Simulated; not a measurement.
# NbAl2N3: a trial structure relaxed

Where does this trial cell of NbAl2N3 go when cell and atoms are let free?

Program: an electronic-structure code. Level of theory: DFT PBE, scalar-relativistic, plane waves, PAW. These are calculated values, not measurements.

1 further run of the same task is left out (set aside as unsound or not needed).

## Step 1: Starting point

It takes space group P-3m1 (No. 164, trigonal). The conventional cell has a = 3.108 Å, b = 3.108 Å, c = 7.661 Å, α = 90.00°, β = 90.00°, γ = 120.00°. Around Al (site symmetry 3m) lie 6 N at 2.13 Å. Nb (site symmetry -3m) is surrounded by 6 N at 2.35 Å. N (site symmetry 3m) is surrounded by 3 Al at 2.13 Å and 3 Nb at 2.35 Å. N (site symmetry -3m) is surrounded by 6 Al at 2.13 Å.

Structure file:

```
Al Nb N
1.0
     3.10844    0.00000    0.00000
    -1.55422    2.69199    0.00000
     0.00000    0.00000    7.66136
Al Nb N
2 1 3
Direct
  0.33333 0.66667 0.34930
  0.66667 0.33333 0.65070
  0.00000 0.00000 0.00000
  0.33333 0.66667 0.80140
  0.66667 0.33333 0.19860
  0.00000 0.00000 0.50000
```

A structure generator made this guess: close-packed anion layers stacked ABC|A, with sites between them filled layer by layer (P-3m1, No. 164). The dimensions are guesses.

## Step 2: The guess as it stands, on a coarse mesh

File input.yaml:

```yaml
crystal:
  lattice:
    - [3.1084407, 0.0, 0.0]
    - [-1.55422035, 2.69198861, 0.0]
    - [0.0, 0.0, 7.66135714]
  atoms:
    - { symbol: Al, position: [0.33333333, 0.66666667, 0.34929919] }
    - { symbol: Al, position: [0.66666667, 0.33333333, 0.65070081] }
    - { symbol: Nb, position: [0.0, 0.0, 0.0] }
    - { symbol: "N", position: [0.33333333, 0.66666667, 0.80140163] }
    - { symbol: "N", position: [0.66666667, 0.33333333, 0.19859837] }
    - { symbol: "N", position: [0.0, 0.0, 0.5] }
basis:
  ecutwfc: 420
kpoints:
  mp_grid: { grid: [6, 6, 2] }
hamiltonian:
  xc: pbe
scf:
  occupations: { method: gaussian, width: 0.1 }
  lower_state_search: "off"
output:
  forces: true
  stress: true
  eigenvalues: true
```

Run with:

```console
$ dft run input.yaml --threads 1 --pin off --max-ram 2048MiB --backend cpu --events-out ev --progress --plain --runs-dir out
```

The program printed, cut to the lines that bear on the results:

```text
Warning: RAYON_NUM_THREADS=1 ignored (pool sized by the plan → 1); use --threads N
[...]
Pseudopotentials: kind: paw
Pseudopotential: Al, paw, valence charge 3, recommended cutoff 420 eV (normal), Al.paw
Pseudopotential: Nb, paw, valence charge 13, recommended cutoff 420 eV (normal), Nb.paw
Pseudopotential: N, paw, valence charge 5, recommended cutoff 420 eV (normal), N.paw
Functional definition: PBE
[...]
Crystal: 6 atoms, lattice volume = 64.109 Å³
Basis set: ecut = 420 eV, 1249 PW (Γ), exchange–correlation on 48×48×108 points (8 copies of the dense FFT grid, shifted against one another)
Bands: 23, of which v1, the nominal top of the filled ones, is band 17 counted from 1 (16 counted from 0)
Symmetry: 12 space group operations
[...]
Free energy (F): -6784.728628 eV
[...]
E sigma→0 (E₀):  -6784.722970 eV
Entropy (-TS):   -0.011317 eV (-1.886 meV/atom)
Fermi energy:    12.815887 eV
[...]
--- Forces (eV/Å), atoms counted from 1 ---
  atom   1  Al     0.00000000    -0.00000000    -1.14686404
  atom   2  Al    -0.00000000     0.00000000     1.14686404
  atom   3  Nb     0.00000000     0.00000000     0.00000000
  atom   4  N      0.00000000    -0.00000000     0.36398783
  atom   5  N      0.00000000     0.00000000    -0.36398783
  atom   6  N      0.00000000     0.00000000     0.00000000
[...]
--- Stress (GPa, compression-positive) ---
      -35.563824       0.000000       0.000000
        0.000000     -35.563824       0.000000
        0.000000       0.000000     -15.367518
  P = ⅓ Tr σ = -28.8317 GPa (-288.317 kbar)
--- Band table (eV; the first three rows and the last of 14) ---
[... band rows left out ...]
[...]
```

It took 1.5 s on 1 thread of Arm Neoverse V2, shared host; peak memory 0.31 GiB.

From the probe: pressure -28.8 GPa, largest force 1.15 eV/Å, gap on this mesh none (metal). A guess like this is first relaxed loosely on the coarse mesh.

(Part 1 of 3 ends here.)
